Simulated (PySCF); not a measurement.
# B3H5O: spin-spin couplings at several levels of theory, part 3 of 3

PySCF 2.14.0. Atoms count from 0. Earlier steps stand in the parts before.

## (10) J couplings: B3LYP/pcJ-0

What the job is given:

```
{"job": {"kind": "j", "xc": "B3LYP", "basis": "pcJ-0"}, "charge": 0, "multiplicity": 1}
B      2.233096    -0.193517     0.093982
B      0.925346     0.867419     0.140622
O     -0.359292     0.484325     0.145430
B     -1.626135     0.074115     0.161612
H      2.739969    -0.538620    -0.951013
H      2.766740    -0.591239     1.106569
H      1.138939     2.069080     0.171653
H     -2.202058    -0.073957    -0.892639
H     -2.153612    -0.133112     1.230999
```

Method: B3LYP/pcJ-0 indirect spin-spin coupling, non-relativistic, gas phase.

Output:

```text
coarse grid: 7448 points
cycle   1  E = -152.5197868422  dE = -4.467e-02  |g| = 6.015e-01  |ddm| = 2.816e+00
cycle   2  E = -152.3226384147  dE =  1.971e-01  |g| = 1.171e+00  |ddm| = 1.181e+00
cycle   3  E = -152.5860667794  dE = -2.634e-01  |g| = 5.573e-02  |ddm| = 8.221e-01
cycle   4  E = -152.5867952099  dE = -7.284e-04  |g| = 1.288e-02  |ddm| = 7.264e-02
cycle   5  E = -152.5868510560  dE = -5.585e-05  |g| = 2.387e-03  |ddm| = 2.241e-02
cycle   6  E = -152.5868529199  dE = -1.864e-06  |g| = 4.530e-04  |ddm| = 3.609e-03
final grid: 71696 points
cycle   7  E = -152.5692137054  dE = -4.526e-05  |g| = 3.306e-03  |ddm| = 7.602e-03
cycle   8  E = -152.5692125656  dE =  1.140e-06  |g| = 3.393e-03  |ddm| = 4.229e-03
cycle   9  E = -152.5692143526  dE = -1.787e-06  |g| = 1.317e-03  |ddm| = 3.229e-03
cycle  10  E = -152.5692146548  dE = -3.022e-07  |g| = 1.273e-04  |ddm| = 8.721e-04
cycle  11  E = -152.5692146609  dE = -6.057e-09  |g| = 1.434e-05  |ddm| = 2.087e-04
cycle  12  E = -152.5692146609  dE = -6.440e-11  |g| = 2.962e-06  |ddm| = 2.156e-05
converged SCF energy = -152.5692146609

Indirect spin-spin couplings (Hz)
  i      j    bonds     total        FC       PSO       DSO        SD
  0 B    1 B    1     68.061    68.693    -1.096     0.174     0.290
  0 B    2 O    2     -1.725    -2.367     0.643     0.016    -0.017
  0 B    3 B    3      0.871     0.792     0.174    -0.120     0.024
  0 B    4 H    1    114.212   116.094    -2.324     0.255     0.187
  0 B    5 H    1    113.977   115.858    -2.323     0.255     0.186
  0 B    6 H    2      9.876     9.996     0.076    -0.236     0.040
  0 B    7 H    4     -1.309    -1.199     0.127    -0.226    -0.011
  0 B    8 H    4     -1.313    -1.203     0.124    -0.223    -0.012
  1 B    2 O    1    -13.760   -19.971     6.671    -0.110    -0.350
  1 B    3 B    2      3.326     4.057    -0.333    -0.387    -0.011
  1 B    4 H    2      1.922     1.929     0.074    -0.138     0.058
  1 B    5 H    2      1.909     1.915     0.073    -0.137     0.058
  1 B    6 H    1    121.143   121.340    -1.140     0.809     0.134
  1 B    7 H    3      1.358     1.765     0.189    -0.588    -0.007
  1 B    8 H    3      1.301     1.704     0.186    -0.582    -0.007
  2 O    3 B    1    -13.608   -19.818     6.865    -0.097    -0.558
  2 O    4 H    3     -0.227    -0.396     0.070     0.085     0.014
  2 O    5 H    3     -0.268    -0.437     0.069     0.086     0.013
  2 O    6 H    2     -1.456    -2.485     0.935     0.109    -0.015
  2 O    7 H    2     -4.734    -5.765     0.937     0.137    -0.043
  2 O    8 H    2     -4.577    -5.611     0.940     0.136    -0.043
  3 B    4 H    4     -0.445    -0.305     0.147    -0.287    -0.000
  3 B    5 H    4     -0.434    -0.294     0.146    -0.285    -0.000
  3 B    6 H    3      1.848     2.239     0.215    -0.607     0.000
  3 B    7 H    1    142.590   142.666    -1.001     0.690     0.235
  3 B    8 H    1    142.393   142.469    -1.001     0.691     0.235
  4 H    5 H    2    -11.456   -10.683     0.826    -1.846     0.247
  4 H    6 H    3     -1.522    -1.246     0.597    -0.894     0.020
  4 H    7 H    5      1.002     1.228     0.195    -0.421     0.000
  4 H    8 H    5      0.612     0.957     0.413    -0.761     0.003
  5 H    6 H    3     -1.539    -1.265     0.594    -0.890     0.021
  5 H    7 H    5      0.597     0.942     0.414    -0.762     0.003
  5 H    8 H    5      1.010     1.233     0.189    -0.412     0.000
  6 H    7 H    4     -3.345    -2.751     0.504    -1.098    -0.000
  6 H    8 H    4     -3.345    -2.753     0.500    -1.092    -0.000
  7 H    8 H    2     14.912    15.404     1.263    -1.925     0.170
```

It took 3.8 s on 1 thread of Arm Neoverse V2, shared host; peak memory 0.45 GiB.

Key values: J(B3,H7) 142.5 Hz, J(B1,H6) 121.1 Hz, J(B0,H4) 114.1 Hz (means over like pairs).

## (11) Indirect couplings: B3LYP/pcJ-2

The job, as its differences from that of step 10:

```diff
@@ -1,2 +1,2 @@
-{"job": {"kind": "j", "xc": "B3LYP", "basis": "pcJ-0"}, "charge": 0, "multiplicity": 1}
+{"job": {"kind": "j", "xc": "B3LYP", "basis": "pcJ-2"}, "charge": 0, "multiplicity": 1}
 B      2.233096    -0.193517     0.093982
```

Method: B3LYP/pcJ-2 indirect spin-spin coupling, non-relativistic, gas phase.

Output:

```text
coarse grid: 7448 points
cycle   1  E = -152.8003624226  dE =  1.291e-01  |g| = 6.594e-01  |ddm| = 1.801e+00
cycle   2  E = -152.5662972336  dE =  2.341e-01  |g| = 1.296e+00  |ddm| = 7.555e-01
cycle   3  E = -152.8745246596  dE = -3.082e-01  |g| = 8.108e-02  |ddm| = 5.291e-01
cycle   4  E = -152.8759488967  dE = -1.424e-03  |g| = 1.846e-02  |ddm| = 5.260e-02
cycle   5  E = -152.8760587079  dE = -1.098e-04  |g| = 3.652e-03  |ddm| = 1.655e-02
cycle   6  E = -152.8760628615  dE = -4.154e-06  |g| = 9.090e-04  |ddm| = 3.339e-03
final grid: 71696 points
cycle   7  E = -152.8813036158  dE = -1.302e-04  |g| = 2.676e-03  |ddm| = 4.093e-02
cycle   8  E = -152.8813037995  dE = -1.836e-07  |g| = 2.045e-03  |ddm| = 3.075e-03
cycle   9  E = -152.8813047814  dE = -9.819e-07  |g| = 9.384e-04  |ddm| = 1.724e-03
cycle  10  E = -152.8813049103  dE = -1.289e-07  |g| = 3.859e-04  |ddm| = 4.270e-04
cycle  11  E = -152.8813049401  dE = -2.982e-08  |g| = 5.271e-05  |ddm| = 1.894e-04
cycle  12  E = -152.8813049408  dE = -6.984e-10  |g| = 6.379e-06  |ddm| = 3.525e-05
converged SCF energy = -152.8813049408

Indirect spin-spin couplings (Hz)
  i      j    bonds     total        FC       PSO       DSO        SD
  0 B    1 B    1     80.196    80.537    -1.018     0.170     0.507
  0 B    2 O    2     -3.402    -4.024     0.619     0.018    -0.015
  0 B    3 B    3      0.920     0.755     0.255    -0.121     0.031
  0 B    4 H    1    127.814   129.289    -2.121     0.150     0.497
  0 B    5 H    1    127.572   129.046    -2.121     0.150     0.496
  0 B    6 H    2     15.232    15.182     0.213    -0.254     0.090
  0 B    7 H    4     -1.119    -1.130     0.254    -0.230    -0.012
  0 B    8 H    4     -1.126    -1.137     0.251    -0.228    -0.012
  1 B    2 O    1    -23.123   -29.279     6.582    -0.091    -0.335
  1 B    3 B    2      6.980     7.354    -0.034    -0.397     0.057
  1 B    4 H    2      5.647     5.556     0.153    -0.155     0.092
  1 B    5 H    2      5.637     5.545     0.151    -0.153     0.093
  1 B    6 H    1    132.536   132.670    -1.269     0.721     0.414
  1 B    7 H    3      1.552     1.600     0.550    -0.605     0.007
  1 B    8 H    3      1.479     1.525     0.544    -0.599     0.008
  2 O    3 B    1    -25.899   -31.955     6.703    -0.077    -0.570
  2 O    4 H    3     -0.628    -0.746     0.029     0.090    -0.002
  2 O    5 H    3     -0.672    -0.789     0.029     0.091    -0.003
  2 O    6 H    2     -3.184    -4.082     0.833     0.126    -0.061
  2 O    7 H    2     -6.850    -7.680     0.804     0.156    -0.129
  2 O    8 H    2     -6.659    -7.489     0.802     0.156    -0.128
  3 B    4 H    4     -0.283    -0.298     0.308    -0.294     0.000
  3 B    5 H    4     -0.266    -0.280     0.307    -0.292    -0.000
  3 B    6 H    3      1.939     1.953     0.587    -0.623     0.022
  3 B    7 H    1    159.760   159.660    -1.049     0.593     0.556
  3 B    8 H    1    159.499   159.399    -1.049     0.594     0.556
  4 H    5 H    2    -10.270   -10.377     1.791    -2.019     0.335
  4 H    6 H    3     -1.506    -1.564     0.983    -0.946     0.021
  4 H    7 H    5      1.119     1.129     0.428    -0.435    -0.003
  4 H    8 H    5      0.934     0.947     0.768    -0.783     0.002
  5 H    6 H    3     -1.524    -1.584     0.980    -0.941     0.021
  5 H    7 H    5      0.914     0.927     0.769    -0.785     0.002
  5 H    8 H    5      1.122     1.132     0.418    -0.425    -0.002
  6 H    7 H    4     -2.529    -2.504     1.101    -1.132     0.007
  6 H    8 H    4     -2.530    -2.505     1.094    -1.126     0.007
  7 H    8 H    2     21.168    20.935     2.097    -2.091     0.227
```

It took 33 s on 1 thread of Arm Neoverse V2, shared host; peak memory 1.1 GiB.

This run: J(B3,H7) 159.6 Hz, J(B1,H6) 132.5 Hz, J(B0,H4) 127.7 Hz (means over like pairs).

## (12) J couplings: B3LYP/aug-cc-pVTZ-J

The job, as its differences from that of step 11:

```diff
@@ -1,2 +1,2 @@
-{"job": {"kind": "j", "xc": "B3LYP", "basis": "pcJ-2"}, "charge": 0, "multiplicity": 1}
+{"job": {"kind": "j", "xc": "B3LYP", "basis": "aug-cc-pVTZ-J"}, "charge": 0, "multiplicity": 1}
 B      2.233096    -0.193517     0.093982
```

With the program's defaults for keys left out, this is: B3LYP/aug-cc-pVTZ-J indirect spin-spin coupling, non-relativistic, gas phase.

Output:

```text
coarse grid: 7448 points
cycle   1  E = -152.7985355574  dE =  1.308e-01  |g| = 6.529e-01  |ddm| = 5.790e+00
cycle   2  E = -152.5693274128  dE =  2.292e-01  |g| = 1.284e+00  |ddm| = 1.718e+00
cycle   3  E = -152.8715869076  dE = -3.023e-01  |g| = 7.925e-02  |ddm| = 1.161e+00
cycle   4  E = -152.8729586550  dE = -1.372e-03  |g| = 1.815e-02  |ddm| = 2.022e-01
cycle   5  E = -152.8730651080  dE = -1.065e-04  |g| = 3.587e-03  |ddm| = 6.809e-02
cycle   6  E = -152.8730691145  dE = -4.007e-06  |g| = 9.093e-04  |ddm| = 1.113e-02
final grid: 71696 points
cycle   7  E = -152.8750261783  dE = -1.665e-04  |g| = 2.888e-03  |ddm| = 1.873e-01
cycle   8  E = -152.8750263831  dE = -2.048e-07  |g| = 1.539e-03  |ddm| = 9.963e-03
cycle   9  E = -152.8750269306  dE = -5.475e-07  |g| = 8.375e-04  |ddm| = 5.328e-03
cycle  10  E = -152.8750270818  dE = -1.512e-07  |g| = 3.384e-04  |ddm| = 1.532e-03
cycle  11  E = -152.8750271020  dE = -2.026e-08  |g| = 4.579e-05  |ddm| = 4.316e-04
cycle  12  E = -152.8750271025  dE = -4.767e-10  |g| = 5.053e-06  |ddm| = 9.274e-05
converged SCF energy = -152.8750271025

Indirect spin-spin couplings (Hz)
  i      j    bonds     total        FC       PSO       DSO        SD
  0 B    1 B    1     81.327    81.689    -0.989     0.169     0.459
  0 B    2 O    2     -3.487    -4.086     0.597     0.018    -0.016
  0 B    3 B    3      0.904     0.751     0.248    -0.121     0.027
  0 B    4 H    1    129.113   130.680    -2.104     0.159     0.378
  0 B    5 H    1    128.871   130.437    -2.103     0.159     0.377
  0 B    6 H    2     15.410    15.380     0.193    -0.253     0.089
  0 B    7 H    4     -1.132    -1.143     0.252    -0.230    -0.011
  0 B    8 H    4     -1.139    -1.150     0.249    -0.227    -0.011
  1 B    2 O    1    -23.476   -29.417     6.320    -0.093    -0.287
  1 B    3 B    2      7.075     7.448    -0.034    -0.396     0.057
  1 B    4 H    2      5.744     5.668     0.139    -0.155     0.092
  1 B    5 H    2      5.734     5.658     0.137    -0.153     0.093
  1 B    6 H    1    133.957   134.187    -1.263     0.726     0.307
  1 B    7 H    3      1.531     1.585     0.543    -0.603     0.006
  1 B    8 H    3      1.457     1.509     0.538    -0.596     0.006
  2 O    3 B    1    -26.295   -32.158     6.438    -0.079    -0.495
  2 O    4 H    3     -0.646    -0.768     0.032     0.090    -0.001
  2 O    5 H    3     -0.691    -0.811     0.032     0.090    -0.002
  2 O    6 H    2     -3.276    -4.169     0.826     0.125    -0.059
  2 O    7 H    2     -6.969    -7.798     0.797     0.155    -0.123
  2 O    8 H    2     -6.775    -7.604     0.796     0.155    -0.123
  3 B    4 H    4     -0.294    -0.304     0.303    -0.293     0.000
  3 B    5 H    4     -0.276    -0.286     0.301    -0.291    -0.000
  3 B    6 H    3      1.916     1.940     0.577    -0.621     0.020
  3 B    7 H    1    161.592   161.594    -1.037     0.597     0.438
  3 B    8 H    1    161.328   161.330    -1.037     0.598     0.438
  4 H    5 H    2    -10.397   -10.388     1.684    -2.006     0.313
  4 H    6 H    3     -1.530    -1.550     0.939    -0.941     0.022
  4 H    7 H    5      1.131     1.139     0.429    -0.434    -0.002
  4 H    8 H    5      0.936     0.956     0.759    -0.781     0.002
  5 H    6 H    3     -1.549    -1.569     0.935    -0.937     0.023
  5 H    7 H    5      0.917     0.936     0.761    -0.783     0.002
  5 H    8 H    5      1.135     1.142     0.419    -0.424    -0.002
  6 H    7 H    4     -2.540    -2.515     1.097    -1.130     0.008
  6 H    8 H    4     -2.540    -2.515     1.091    -1.123     0.008
  7 H    8 H    2     21.339    21.252     1.970    -2.078     0.194
```

It took 29 s on 1 thread of Arm Neoverse V2, shared host; peak memory 0.88 GiB.

Key values: J(B3,H7) 161.5 Hz, J(B1,H6) 134.0 Hz, J(B0,H4) 129.0 Hz (means over like pairs).

## (13) Comparing the runs: spin-spin couplings

Couplings (Hz), each a mean over the pairs like the one named, with basis size and wall time:

```
                run  B3–H7  B1–H6  B0–H4  B0–B1  O2–B3  B1–O2  H7–H8  functions   time
          LDA/pcJ-1  123.7  100.9   98.9   61.3  -15.5  -14.2   11.6        158  6.1 s
          PBE/pcJ-1  148.7  123.2  119.4   76.8  -20.2  -17.9   14.4        158  9.8 s
          KT2/pcJ-1  157.5  127.9  123.0   63.6  -10.1   -7.9   20.8        158  9.9 s
         PBE0/pcJ-1  150.1  125.4  120.8   79.8  -24.1  -21.6   16.6        158   11 s
        B97-2/pcJ-1  153.4  127.4  124.0   84.2  -27.9  -25.1   16.9        158   11 s
    CAM-B3LYP/pcJ-1  155.6  129.8  125.3   81.6  -25.5  -23.0   20.7        158   14 s
    BHandHLYP/pcJ-1  165.5  138.7  134.6   89.6  -30.5  -27.7   22.8        158   12 s
        B3LYP/pcJ-0  142.5  121.1  114.1   68.1  -13.6  -13.8   14.9         67  3.8 s
        B3LYP/pcJ-2  159.6  132.5  127.7   80.2  -25.9  -23.1   21.2        324   33 s
B3LYP/aug-cc-pVTZ-J  161.5  134.0  129.0   81.3  -26.3  -23.5   21.3        284   29 s
```

## (14) Summary of results

This closing draws on all 3 parts.

```
                                 quantity                    value
                              point group                       Cs
     rotational constants (main isotopes)    30.55, 4.11, 3.87 GHz
largest coupling of the table (LDA/pcJ-1)  ¹J(B,H) B3–H7, 123.7 Hz
  range of J(B3,H7), mean over like pairs        123.7 to 165.5 Hz
```

**Reading.** Single values in the summary come from the first run of each kind that ended normally (LDA/pcJ-1), which need not be the best level. Over 5 steps the energy fell by 0.348 eV; of the close pairs, O2–B3 changed most, 1.241 to 1.332 Å. No frequency check was run at this level, so the end point may be a saddle. In the run at LDA/pcJ-1, the largest coupling of the table is B3–H7 (mean over like pairs), 123.7 Hz, of which the Fermi-contact term gives 123.7 Hz. Couplings across rotatable bonds belong to this one conformer; where others are populated, the observed values are averages. The coupling B3–H7, as a mean over pairs of its kind, runs from 123.7 Hz (LDA/pcJ-1) to 165.5 Hz (BHandHLYP/pcJ-1).
